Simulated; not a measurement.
# Ca2GePd3: one candidate structure

Aim: relax Ca2GePd3 from this start, ZrCo3B2 type (P6/mmm, No. 191), and see where it ends.

Program: an electronic-structure code. Level of theory: DFT PBE, scalar-relativistic, plane waves, PAW. These are calculated values, not measurements.

## (1) The system as given

The structure is hexagonal, space group P6/mmm (No. 191). The conventional cell has a = 5.907 Å, b = 5.907 Å, c = 3.696 Å, α = 90.00°, β = 90.00°, γ = 120.00°. Around Ca (site symmetry -6m2) lie 6 Pd at 2.51 Å. Around Ge (site symmetry 6/mmm) lie 6 Ca at 3.41 Å and 12 Pd at 3.48 Å and 2 Ge at 3.70 Å. Pd (site symmetry mmm) has 4 Ca at 2.51 Å as nearest neighbours.

Structure file:

```xyz
6
Lattice="5.9068 0.0000 0.0000 -2.9534 5.1155 0.0000 0.0000 0.0000 3.6962" Properties=species:S:1:pos:R:3 pbc="T T T"
Ca    0.0000    3.4103    0.0000
Ca    2.9534    1.7052    0.0000
Ge    0.0000    0.0000    0.0000
Pd    2.9534    0.0000    1.8481
Pd    1.4767    2.5577    1.8481
Pd   -1.4767    2.5577    1.8481
```

## (2) Probe: one point at the start

Contents of input.yaml:

```yaml
crystal:
  lattice:
    - [5.9068188706, 0.0, 0.0]
    - [-2.9534094353, 5.1154551974, 0.0]
    - [0.0, 0.0, 3.6961653888]
  atoms:
    - { symbol: Ca, position: [0.3333333333, 0.6666666667, 0.0] }
    - { symbol: Ca, position: [0.6666666667, 0.3333333333, 0.0] }
    - { symbol: Ge, position: [0.0, 0.0, 0.0] }
    - { symbol: Pd, position: [0.5, 0.0, 0.5] }
    - { symbol: Pd, position: [0.5, 0.5, 0.5] }
    - { symbol: Pd, position: [0.0, 0.5, 0.5] }
basis:
  ecutwfc: 420
kpoints:
  mp_grid: { grid: [6, 6, 6] }
hamiltonian:
  xc: pbe
scf:
  occupations: { method: gaussian, width: 0.1 }
  lower_state_search: "off"
output:
  forces: true
  stress: true
  eigenvalues: true
```

The run is started by

```console
dft run input.yaml --threads 1 --pin off --max-ram 2560MiB --backend cpu --events-out ev --progress --plain --runs-dir out
```

Log, cut to the lines that bear on the results:

```text
[...]
SCF converged after 9 iterations
Free energy (F): -28845.283831 eV
[...]
E sigma→0 (E₀):  -28845.273355 eV
Entropy (-TS):   -0.020953 eV (-3.492 meV/atom)
Fermi energy:    13.764857 eV
[...]
--- Forces (eV/Å), atoms counted from 1 ---
  atom   1  Ca     0.00000000    -0.00000000     0.00000000
  atom   2  Ca     0.00000000     0.00000000     0.00000000
  atom   3  Ge     0.00000000     0.00000000     0.00000000
  atom   4  Pd    -0.00000000     0.00000000     0.00000000
  atom   5  Pd     0.00000000     0.00000000     0.00000000
  atom   6  Pd     0.00000000     0.00000000     0.00000000
[...]
--- Stress (GPa, compression-positive) ---
       12.051865       0.000000       0.000000
        0.000000      12.051865       0.000000
        0.000000       0.000000      37.007249
  P = ⅓ Tr σ = 20.3703 GPa (203.703 kbar)
--- Band table (eV; the first three rows and the last of 28) ---
[...]
```

Wall time 11 s (1 thread of Intel Xeon Platinum 8488C (Sapphire Rapids), shared host); peak memory 0.47 GiB.

From the probe: pressure 20.4 GPa, largest force 0.00 eV/Å, gap on this mesh none (metal). Stress or forces are large, so a loose relaxation on a coarse mesh comes first.

## (3) A loose first relaxation

Edit input.yaml of step 2 so:

```diff
@@ -15,3 +15,3 @@
 kpoints:
-  mp_grid: { grid: [6, 6, 6] }
+  mp_grid: { grid: [3, 3, 6] }
 hamiltonian:
@@ -25 +25,6 @@
   eigenvalues: true
+relax:
+  adjacent_minimum: "off"
+  f_tol: 0.04
+  max_steps: 70
+  cell: { stress_tol: 0.4 }
```

The run is started by

```console
dft run input.yaml --threads 1 --pin off --max-ram 2560MiB --backend cpu --events-out ev --progress --plain --runs-dir out
```

Log:

```text
Warning: RAYON_NUM_THREADS=1 ignored (pool sized by the plan → 1); use --threads N
Engine: dft, x86_64-unknown-linux-gnu
Pseudopotentials: kind: paw
Pseudopotential: Ca, paw, valence charge 10, recommended cutoff 420 eV (normal), Ca.paw
Pseudopotential: Ge, paw, valence charge 14, recommended cutoff 420 eV (normal), Ge.paw
Pseudopotential: Pd, paw, valence charge 18, recommended cutoff 420 eV (normal), Pd.paw
Functional definition: PBE
  parameter kappa = 0.804
  parameter beta = 0.06672455060314922
  exchange = pbe_x(kappa = kappa, mu = beta*pi^2/3)
  correlation = pbe_c(beta = beta)
Crystal: 6 atoms, lattice volume = 111.684 Å³
Basis set: ecut = 420 eV, 2173 PW (Γ), exchange–correlation on 80×80×50 points (8 copies of the dense FFT grid, shifted against one another)
Bands: 53, of which v1, the nominal top of the filled ones, is band 44 counted from 1 (43 counted from 0)
Symmetry: 24 space group operations
Space group: P6/mmm (ITA 191), of the structure as read, at distance tolerance 4.8e-5 Å
k-points: 12 of 54
Non-local potential: Ca, projectors of the file, l = 0: 3, l = 1: 2, l = 2: 2
Non-local potential: Ge, projectors of the file, l = 0: 2, l = 1: 2, l = 2: 3, l = 3: 1
Non-local potential: Pd, projectors of the file, l = 0: 2, l = 1: 2, l = 2: 2, l = 3: 1
PAW form: soft (Blöchl's): semilocal exchange-correlation on the pseudo side does not see the compensation charge
PAW one-centre angular grid: Ca, 110 points (default); XC on 64 Gauss nodes
PAW one-centre angular grid: Ge, 590 points (default); XC on 64 Gauss nodes
PAW one-centre angular grid: Pd, 590 points (default); XC on 64 Gauss nodes
Initial density: superposition of atomic densities (neutral atoms: chi_scale 0, normalization atom), corrected by the library's trained network
Initial wavefunctions: pseudopotential atomic-orbital guess
Functional: x = pbe(κ = 0.804, μ = 0.2195149727645171), c = pbe(β = 0.06672455060314922)
SCF iter   1: F=—  HF=-28845.357773 eV  |F-HF|=—  |Δ(HF+E_count)|=         —  Δρ=5.81e-3  dr2=8.04e-2  ethr=1.77e-3  ⟨swp⟩=8.6  Hψ=2580  notcnv=0  defer=1
preconditioner: auto → Resta (q_TF=auto, 2.622 Å⁻¹)  ε∞=5.2  [insulator: Δε(μ)=0.164 eV  Ē_g=13.345 eV  σ=0.100 eV  W_gap=0.62  n_scr=32 (ndim 8)  ℏωp=27.2 eV  f_vac=0.000  D(μ)=1.38/eV (n_scr^D=6)  ε∞_Penn≈5.2]
SCF iter   2: F=—  HF=-28845.348814 eV  |F-HF|=—  |Δ(HF+E_count)|=   8.96e-3  Δρ=3.21e-3  dr2=2.02e-2  ethr=9.14e-5  ⟨swp⟩=1.8  Hψ=760  notcnv=0  defer=24
SCF iter   3: F=—  HF=-28845.345079 eV  |F-HF|=—  |Δ(HF+E_count)|=   3.74e-3  Δρ=1.18e-3  dr2=2.92e-3  ethr=2.29e-5  ⟨swp⟩=2.0  Hψ=732  notcnv=0  defer=24
SCF iter   4: F=—  HF=-28845.344376 eV  |F-HF|=—  |Δ(HF+E_count)|=   7.03e-4  Δρ=4.04e-4  dr2=1.81e-4  ethr=3.31e-6  ⟨swp⟩=2.0  Hψ=812  notcnv=0  defer=24
SCF iter   5: F=—  HF=-28845.344345 eV  |F-HF|=—  |Δ(HF+E_count)|=   3.11e-5  Δρ=6.74e-5  dr2=5.63e-6  ethr=2.06e-7  ⟨swp⟩=2.0  Hψ=823  notcnv=0  defer=24
SCF iter   6: F=—  HF=-28845.344329 eV  |F-HF|=—  |Δ(HF+E_count)|=   1.61e-5  Δρ=3.73e-5  dr2=1.82e-6  ethr=6.40e-9  ⟨swp⟩=2.0  Hψ=934  notcnv=0  defer=24
SCF iter   7: F=—  HF=-28845.344328 eV  |F-HF|=—  |Δ(HF+E_count)|=   9.91e-7  Δρ=1.69e-5  dr2=3.63e-7  ethr=2.07e-9  ⟨swp⟩=2.0  Hψ=941  notcnv=0  defer=24
SCF iter   8: F=-28845.344328 eV  HF=-28845.344328 eV  |F-HF|=1.73e-9  |Δ(HF+E_count)|=   1.73e-8  Δρ=1.98e-6  dr2=6.03e-9  ethr=1.14e-10  ⟨swp⟩=8.8  Hψ=2376  notcnv=0
SCF 1 converged in 8 iterations: F = -28845.344328 eV  dr2 = 6.03e-9
relax step   1: F+E_penalty+E_count = -28845.34432773 eV  Δ(F+E_penalty+E_count) = +0.000e0 eV  max|allowed force component| = 1.927e-19 eV/Å  Δτ_max = 0.0000 Å  P = +20.149 GPa  Ω = 111.684 Å³  (8 SCF iters, dr2 threshold 1.00e-7 eV, accepted)
Crystal: 6 atoms, lattice volume = 120.269 Å³
Basis set: ecut = 420 eV, 2347 PW (Γ), exchange–correlation on 80×80×50 points (8 copies of the dense FFT grid, shifted against one another)
Initial density: handed on by an earlier stage of this run
Initial wavefunctions: those handed on with the density
iter 1 solved again at ethr=3.31e-4 eV; its pass at ethr=3.10e-3 eV (dr2=2.91e-1 eV) is discarded
SCF iter   1: F=—  HF=-28846.588746 eV  |F-HF|=—  |Δ(HF+E_count)|=         —  Δρ=1.12e-2  dr2=2.99e-1  ethr=3.31e-4  ⟨swp⟩=1.1  Hψ=2774  notcnv=0
preconditioner: auto → Resta (q_TF=auto, 2.590 Å⁻¹)  ε∞=5.0  [insulator: Δε(μ)=0.178 eV  Ē_g=13.115 eV  σ=0.100 eV  W_gap=0.75  n_scr=32 (ndim 8)  ℏωp=26.2 eV  f_vac=0.000  D(μ)=2.10/eV (n_scr^D=8)  ε∞_Penn≈5.0]
SCF iter   2: F=—  HF=-28846.525171 eV  |F-HF|=—  |Δ(HF+E_count)|=   6.36e-2  Δρ=4.44e-3  dr2=4.31e-2  ethr=3.31e-4  ⟨swp⟩=2.1  Hψ=929  notcnv=0
SCF iter   3: F=—  HF=-28846.513024 eV  |F-HF|=—  |Δ(HF+E_count)|=   1.21e-2  Δρ=1.39e-3  dr2=3.45e-3  ethr=4.90e-5  ⟨swp⟩=2.1  Hψ=949  notcnv=0
SCF iter   4: F=—  HF=-28846.512075 eV  |F-HF|=—  |Δ(HF+E_count)|=   9.50e-4  Δρ=2.44e-4  dr2=5.74e-5  ethr=3.92e-6  ⟨swp⟩=2.0  Hψ=843  notcnv=0
SCF iter   5: F=—  HF=-28846.512216 eV  |F-HF|=—  |Δ(HF+E_count)|=   1.42e-4  Δρ=6.99e-5  dr2=4.07e-6  ethr=6.53e-8  ⟨swp⟩=2.0  Hψ=991  notcnv=0
SCF iter   6: F=—  HF=-28846.512216 eV  |F-HF|=—  |Δ(HF+E_count)|=   1.06e-7  Δρ=2.84e-5  dr2=7.30e-7  ethr=6.82e-10  ⟨swp⟩=6.6  Hψ=2525  notcnv=0
SCF iter   7: F=-28846.512216 eV  HF=-28846.512216 eV  |F-HF|=1.86e-8  |Δ(HF+E_count)|=   2.53e-7  Δρ=7.38e-6  dr2=6.84e-8  ethr=6.82e-10  ⟨swp⟩=4.8  Hψ=2069  notcnv=0
SCF 2 converged in 7 iterations: F = -28846.512216 eV  dr2 = 6.84e-8
relax step   2: F+E_penalty+E_count = -28846.51221607 eV  Δ(F+E_penalty+E_count) = -1.168e0 eV  max|allowed force component| = 1.831e-17 eV/Å  Δτ_max = 0.0000 Å  P = +11.039 GPa  Ω = 120.269 Å³  energy of the carried Pulay correction = -2.191e-3 eV  (7 SCF iters, dr2 threshold 6.00e-7 eV, accepted)
Crystal: 6 atoms, lattice volume = 126.443 Å³
Basis set: ecut = 420 eV, 2467 PW (Γ), exchange–correlation on 80×80×50 points (8 copies of the dense FFT grid, shifted against one another)
iter 1 solved again at ethr=1.74e-4 eV; its pass at ethr=3.10e-3 eV (dr2=1.53e-1 eV) is discarded
SCF iter   1: F=—  HF=-28847.217580 eV  |F-HF|=—  |Δ(HF+E_count)|=         —  Δρ=7.90e-3  dr2=1.55e-1  ethr=1.74e-4  ⟨swp⟩=1.1  Hψ=2812  notcnv=0
preconditioner: auto → Kerker (q_TF=auto, 2.568 Å⁻¹)  [metal: Δε(μ)=0.051 eV  Ē_g=12.898 eV  σ=0.100 eV  W_gap=0.27  n_scr=32 (ndim 8)  ℏωp=25.6 eV  f_vac=0.003  D(μ)=4.95/eV (n_scr^D=44)]
SCF iter   2: F=—  HF=-28847.188918 eV  |F-HF|=—  |Δ(HF+E_count)|=   2.87e-2  Δρ=3.94e-3  dr2=2.78e-2  ethr=1.74e-4  ⟨swp⟩=2.0  Hψ=939  notcnv=0
SCF iter   3: F=—  HF=-28847.183443 eV  |F-HF|=—  |Δ(HF+E_count)|=   5.48e-3  Δρ=1.91e-3  dr2=1.17e-2  ethr=3.16e-5  ⟨swp⟩=1.2  Hψ=644  notcnv=0
SCF iter   4: F=—  HF=-28847.180055 eV  |F-HF|=—  |Δ(HF+E_count)|=   3.39e-3  Δρ=5.52e-4  dr2=8.20e-4  ethr=1.33e-5  ⟨swp⟩=2.0  Hψ=841  notcnv=0
SCF iter   5: F=—  HF=-28847.179869 eV  |F-HF|=—  |Δ(HF+E_count)|=   1.85e-4  Δρ=1.77e-4  dr2=8.73e-5  ethr=9.31e-7  ⟨swp⟩=2.0  Hψ=835  notcnv=0
SCF iter   6: F=—  HF=-28847.180139 eV  |F-HF|=—  |Δ(HF+E_count)|=   2.70e-4  Δρ=1.05e-4  dr2=1.59e-5  ethr=9.92e-8  ⟨swp⟩=2.0  Hψ=992  notcnv=0
SCF iter   7: F=—  HF=-28847.180126 eV  |F-HF|=—  |Δ(HF+E_count)|=   1.34e-5  Δρ=4.27e-5  dr2=2.74e-6  ethr=1.81e-8  ⟨swp⟩=2.0  Hψ=968  notcnv=0
SCF iter   8: F=-28847.180127 eV  HF=-28847.180127 eV  |F-HF|=5.10e-8  |Δ(HF+E_count)|=   1.02e-6  Δρ=1.15e-5  dr2=2.75e-7  ethr=6.82e-10  ⟨swp⟩=6.0  Hψ=2339  notcnv=0
SCF 3 converged in 8 iterations: F = -28847.180127 eV  dr2 = 2.75e-7
relax step   3: F+E_penalty+E_count = -28847.18012692 eV  Δ(F+E_penalty+E_count) = -6.679e-1 eV  max|allowed force component| = 2.988e-18 eV/Å  Δτ_max = 0.0000 Å  P = +5.703 GPa  Ω = 126.443 Å³  energy of the carried Pulay correction = -3.746e-3 eV  (8 SCF iters, dr2 threshold 6.00e-7 eV, accepted)
[... from here on, the SCF cycles and remarks between the steps are left out ...]
relax step   4: F+E_penalty+E_count = -28847.58406283 eV  Δ(F+E_penalty+E_count) = -4.039e-1 eV  max|allowed force component| = 4.289e-18 eV/Å  Δτ_max = 0.0000 Å  P = +2.239 GPa  Ω = 130.346 Å³  energy of the carried Pulay correction = -4.781e-3 eV  (8 SCF iters, dr2 threshold 6.00e-7 eV, accepted)
relax step   5: F+E_penalty+E_count = -28847.81565369 eV  Δ(F+E_penalty+E_count) = -2.316e-1 eV  max|allowed force component| = 1.272e-17 eV/Å  Δτ_max = 0.0000 Å  P = +0.072 GPa  Ω = 131.107 Å³  energy of the carried Pulay correction = -5.171e-3 eV  (8 SCF iters, dr2 threshold 6.00e-7 eV, accepted)
relax step   6: F+E_penalty+E_count = -28847.85532094 eV  Δ(F+E_penalty+E_count) = -3.967e-2 eV  max|allowed force component| = 3.855e-18 eV/Å  Δτ_max = 0.0000 Å  P = -0.370 GPa  Ω = 128.884 Å³  energy of the carried Pulay correction = -4.882e-3 eV  (8 SCF iters, dr2 threshold 6.00e-7 eV, accepted)
relax step   7: F+E_penalty+E_count = -28847.85862611 eV  Δ(F+E_penalty+E_count) = -3.305e-3 eV  max|allowed force component| = 1.850e-17 eV/Å  Δτ_max = 0.0000 Å  P = +0.466 GPa  Ω = 128.159 Å³  energy of the carried Pulay correction = -4.681e-3 eV  (6 SCF iters, dr2 threshold 6.00e-7 eV, accepted)
relax step   8: F+E_penalty+E_count = -28847.85956409 eV  Δ(F+E_penalty+E_count) = -9.380e-4 eV  max|allowed force component| = 1.156e-17 eV/Å  Δτ_max = 0.0000 Å  P = +0.018 GPa  Ω = 128.927 Å³  energy of the carried Pulay correction = -4.848e-3 eV  (6 SCF iters, dr2 threshold 6.00e-7 eV, accepted)
relax step   9: F+E_penalty+E_count = -28848.00813524 eV  Δ(F+E_penalty+E_count) = -1.486e-1 eV  max|allowed force component| = 1.850e-17 eV/Å  Δτ_max = 0.0000 Å  P = +1.861 GPa  Ω = 128.927 Å³  stress off target by 4.85e0 GPa  SCF on the basis re-selected at this cell (its energy is not comparable with the rows above)  (8 SCF iters)
relax step  10: F+E_penalty+E_count = -28848.07535308 eV  Δ(F+E_penalty+E_count) = -6.722e-2 eV  max|allowed force component| = 1.812e-17 eV/Å  Δτ_max = 0.0000 Å  P = +0.759 GPa  Ω = 130.501 Å³  energy of the carried Pulay correction = -3.592e-4 eV  (7 SCF iters, dr2 threshold 6.00e-7 eV, accepted)
relax step  11: F+E_penalty+E_count = -28848.10931967 eV  Δ(F+E_penalty+E_count) = -3.397e-2 eV  max|allowed force component| = 8.095e-17 eV/Å  Δτ_max = 0.0000 Å  P = +0.141 GPa  Ω = 130.971 Å³  energy of the carried Pulay correction = -5.290e-4 eV  (7 SCF iters, dr2 threshold 6.00e-7 eV, accepted)
iter 1 solved again at ethr=5.07e-6 eV; its pass at ethr=3.10e-3 eV (dr2=4.46e-3 eV) is discarded
SCF iter   1: F=—  HF=-28848.102204 eV  |F-HF|=—  |Δ(HF+E_count)|=         —  Δρ=6.29e-4  dr2=1.80e-5  ethr=5.07e-6  ⟨swp⟩=2.1  Hψ=3612  notcnv=0
eigensolver tolerance schedule: the retry pair's looser diagonalisation over-reported the residual by 246.49 of it (diagonalisation noise at 0.68 of the residual, at the tolerance the schedule requests for it); recorded, not acted on — ethr = c·dr2/N_el stays at c = 1.0e-1
preconditioner: auto → LDOS  [insulator: Δε(μ)=0.180 eV  Ē_g=12.559 eV  σ=0.100 eV  W_gap=0.79  n_scr=26 (ndim 8)  ℏωp=25.1 eV  f_vac=0.013  D(μ)=5.06/eV (n_scr^D=46)  ε∞_Penn≈5.0  β→1.0]
SCF iter   2: F=—  HF=-28848.109634 eV  |F-HF|=—  |Δ(HF+E_count)|=   7.43e-3  Δρ=5.62e-5  dr2=7.92e-6  ethr=2.05e-8  ⟨swp⟩=3.0  Hψ=1290  notcnv=0
SCF iter   3: F=—  HF=-28848.109627 eV  |F-HF|=—  |Δ(HF+E_count)|=   6.42e-6  Δρ=2.50e-5  dr2=7.53e-7  ethr=9.00e-9  ⟨swp⟩=2.0  Hψ=859  notcnv=0
SCF iter   4: F=—  HF=-28848.109633 eV  |F-HF|=—  |Δ(HF+E_count)|=   5.39e-6  Δρ=2.16e-5  dr2=6.45e-7  ethr=8.56e-10  ⟨swp⟩=2.1  Hψ=1141  notcnv=0
SCF iter   5: F=-28848.109633 eV  HF=-28848.109633 eV  |F-HF|=3.60e-9  |Δ(HF+E_count)|=   5.02e-8  Δρ=1.57e-6  dr2=3.43e-9  ethr=4.36e-12  ⟨swp⟩=3.9  Hψ=2839  notcnv=0
SCF 12 converged in 5 iterations: F = -28848.109633 eV  dr2 = 3.43e-9
relax step  12: F+E_penalty+E_count = -28848.10963251 eV  Δ(F+E_penalty+E_count) = -3.128e-4 eV  max|allowed force component| = 7.286e-17 eV/Å  Δτ_max = 0.0000 Å  P = +0.140 GPa  Ω = 130.971 Å³  stress off target by 1.98e-1 GPa  SCF on the basis re-selected at this cell (its energy is not comparable with the rows above)  (5 SCF iters)
basis re-selected at this cell: Δ(F+E_penalty+E_count) = -3.128e-4 eV, ΔP = -0.001 GPa vs the last step (what re-selecting the basis moved, of the pressure what is left beyond the Pulay correction that the steps carried, after the strain that the cell walked since its last selection, with what the two solves' SCF thresholds leave and, on support functions, any second-order correction that the steps lacked; it is no measure of the basis error at this ecutwfc). This SCF's stress stands 1.98e-1 GPa from its target on what of the cell is left free (relax.cell.stress_tol is 4.00e-1 GPa) and its largest allowed force component is 7.29e-17 eV/Å (relax.f_tol is 4.00e-2 eV/Å): within both
SCF converged after 5 iterations
Free energy (F): -28848.109633 eV
Harris-Foulkes:  -28848.109633 eV  (|F-HF|=3.60e-9)
Internal energy: -28848.084332 eV  (E = F + TS)
E sigma→0 (E₀):  -28848.096982 eV
Entropy (-TS):   -0.025301 eV (-4.217 meV/atom)
Fermi energy:    11.025378 eV
--- Per-component energies (eV) ---
  E_band       = -1186.400179
  E_kinetic    = 2216.036174
  E_local      = -11566.465013  (includes V_loc(G=0)·N_el)
  E_nonlocal   = 1194.382925
  E_hartree    = 4720.230059
  E_xc         = -855.983792
  E_vxc        = -1041.271866  (∫ρ·V_xc dr)
  E_paw        = -14986.620648  (= ΣΔE_a)
  E_vpaw       = -1429.542758  (= ΣTr[D̂ρ^β])
  E_aug_tail   = 0.000922  (compensation charges beyond the density's cutoff)
  E_ewald      = -9569.664959
  E_smearing   = -0.025301  (= −TS)
  E_closure    = -0.000000  (closes the sum)
  Σ components = -28848.109633   (vs F -28848.109633, Δ=0.00e0)
--- Forces (eV/Å), atoms counted from 1 ---
  atom   1  Ca     0.00000000     0.00000000     0.00000000
  atom   2  Ca     0.00000000    -0.00000000     0.00000000
  atom   3  Ge    -0.00000000     0.00000000     0.00000000
  atom   4  Pd     0.00000000     0.00000000     0.00000000
  atom   5  Pd    -0.00000000    -0.00000000     0.00000000
  atom   6  Pd     0.00000000     0.00000000     0.00000000
  max |Σ_I F_I| component: 6.94e-18 eV/Å
--- Stress (GPa, compression-positive) ---
        0.110487       0.000000       0.000000
        0.000000       0.110487       0.000000
        0.000000       0.000000       0.198213
  P = ⅓ Tr σ = 0.1397 GPa (1.397 kbar)
--- Band table (eV; the first three rows and the last of 12) ---
  k-point 0: bands = ["-72.7953", "-72.7755", "-72.7755", "-38.6863", "-38.6346", "-38.6101", "-38.6101", "-38.5273", "-38.5273", "-38.4039", "-38.4039", "-38.3625", "-29.4437", "-29.3698", "-13.6536", "-13.6142", "-13.6142", "-13.5223", "-13.5223", "-10.6957", "-10.6957", "-10.4559", "-10.4035", "-10.3960", "-10.3960", "2.8710", "6.1756", "7.7441", "7.7441", "7.7838", "8.0498", "8.1923", "8.1923", "8.7773", "8.7773", "9.0136", "9.5957", "9.5957", "9.6588", "9.6588", "9.6964", "9.9942", "9.9942", "11.1260", "11.2036", "11.7270", "13.3572", "13.3572", "14.0276", "14.1255", "14.1255", "16.1567", "16.4195"]
  k-point 1: bands = ["-72.7952", "-72.7755", "-72.7755", "-38.6862", "-38.6349", "-38.6101", "-38.6101", "-38.5273", "-38.5273", "-38.4039", "-38.4039", "-38.3625", "-29.4426", "-29.3703", "-13.6534", "-13.6142", "-13.6142", "-13.5223", "-13.5223", "-10.6928", "-10.6928", "-10.4668", "-10.3987", "-10.3970", "-10.3970", "2.9528", "6.2485", "7.6068", "7.7366", "7.7366", "8.0956", "8.0956", "8.1405", "8.6408", "8.7409", "8.7409", "9.4954", "9.4954", "9.6884", "9.9988", "9.9988", "10.0832", "10.0832", "11.1261", "11.3969", "12.1305", "13.3655", "13.3655", "14.0003", "14.1210", "14.1210", "15.2101", "15.2101"]
  k-point 2: bands = ["-72.7952", "-72.7755", "-72.7755", "-38.6860", "-38.6354", "-38.6103", "-38.6103", "-38.5273", "-38.5273", "-38.4039", "-38.4039", "-38.3625", "-29.4403", "-29.3713", "-13.6532", "-13.6143", "-13.6143", "-13.5222", "-13.5222", "-10.6869", "-10.6869", "-10.4885", "-10.3991", "-10.3991", "-10.3890", "3.1313", "6.3826", "7.3092", "7.7138", "7.7138", "7.9083", "7.9372", "7.9372", "8.5425", "8.6822", "8.6822", "9.5617", "9.5617", "9.6726", "10.0105", "10.0105", "10.7620", "10.7620", "11.1262", "11.5403", "12.9964", "13.3317", "13.3317", "13.8621", "13.8621", "13.8677", "14.1479", "14.1479"]
  k-point 11: bands = ["-72.7854", "-72.7854", "-72.7755", "-38.6230", "-38.6230", "-38.6103", "-38.5926", "-38.5926", "-38.4899", "-38.4417", "-38.3979", "-38.3979", "-29.4056", "-29.4056", "-13.6538", "-13.6144", "-13.6144", "-13.5210", "-13.5210", "-10.7316", "-10.5448", "-10.5448", "-10.4414", "-10.4414", "-10.3560", "3.4095", "7.8981", "7.8981", "7.9513", "7.9513", "8.1263", "8.4456", "8.6959", "8.6959", "8.7313", "8.7313", "8.8453", "8.8453", "8.8650", "8.9933", "9.4453", "10.0296", "10.0296", "10.3038", "10.3038", "10.4400", "13.1025", "13.4193", "13.4193", "14.2143", "15.3273", "15.3273", "15.6945"]
--- Relaxed structure (10 steps of the walk, 10 accepted, 2 SCFs on fresh bases) ---
  F+E_penalty+E_count = -28848.10963251 eV   max|allowed force component| = 7.286e-17 eV/Å   (the final SCF, on the basis selected at the relaxed cell)
  cell:  # Å, volume = 130.9710 Å³
    - [5.638695931623006, 0.0, 0.0]
    - [-2.819347965811503, 4.883253921001486, 0.0]
    - [0.0, 0.0, 4.7564967680181836]
  atoms:
    - { symbol: Ca, position: [0.3333333333333333, 0.6666666666666667, 0.0] }
    - { symbol: Ca, position: [0.6666666666666666, 0.3333333333333333, 0.0] }
    - { symbol: Ge, position: [-4.836055567209287e-36, 5.434955223064692e-35, 0.0] }
    - { symbol: Pd, position: [0.5, -2.4272647289056824e-34, 0.4999999999999999] }
    - { symbol: Pd, position: [0.5, 0.49999999999999994, 0.4999999999999999] }
    - { symbol: Pd, position: [-2.7755575615628914e-17, 0.49999999999999994, 0.4999999999999999] }
```

Run time: 62 s. Hardware: 1 thread of Intel Xeon Platinum 8488C (Sapphire Rapids), shared host; peak memory 0.47 GiB.

The steps of the relaxation:

```
step  E - E(step 1) (eV/cell)  largest force component (eV/Å)  pressure (GPa)  volume (Å³)
   1                   0.0000                          0.0000           20.15       111.68
   2                  -1.1679                          0.0000           11.04       120.27
   3                  -1.8358                          0.0000            5.70       126.44
   4                  -2.2397                          0.0000            2.24       130.35
   5                  -2.4713                          0.0000            0.07       131.11
   6                  -2.5110                          0.0000           -0.37       128.88
   7                  -2.5143                          0.0000            0.47       128.16
   8                  -2.5152                          0.0000            0.02       128.93
   9                  -2.6638                          0.0000            1.86       128.93
  10                  -2.7310                          0.0000            0.76       130.50
  11                  -2.7650                          0.0000            0.14       130.97
  12                  -2.7653                          0.0000            0.14       130.97
```

Step 1 is the start. Steps 9, 12 each repeat the geometry before them on a plane-wave basis chosen anew, so the energy can jump there without any move.

|  | before | after | change |
| --- | --- | --- | --- |
| a (Å) | 5.907 | 5.639 | -4.5 % |
| b (Å) | 5.907 | 5.639 | -4.5 % |
| c (Å) | 3.696 | 4.756 | +28.7 % |
| volume (Å³/atom) | 18.61 | 21.83 | +17.3 % |
| shortest distance (Å) | 2.515 | 2.819 | +12.1 % |
| space group (0.01 Å) | P6/mmm | P6/mmm | same |

The run keeps the 24 symmetry operations of the start, so it could not have lowered the symmetry.

(Continued in part 2 of 2.)
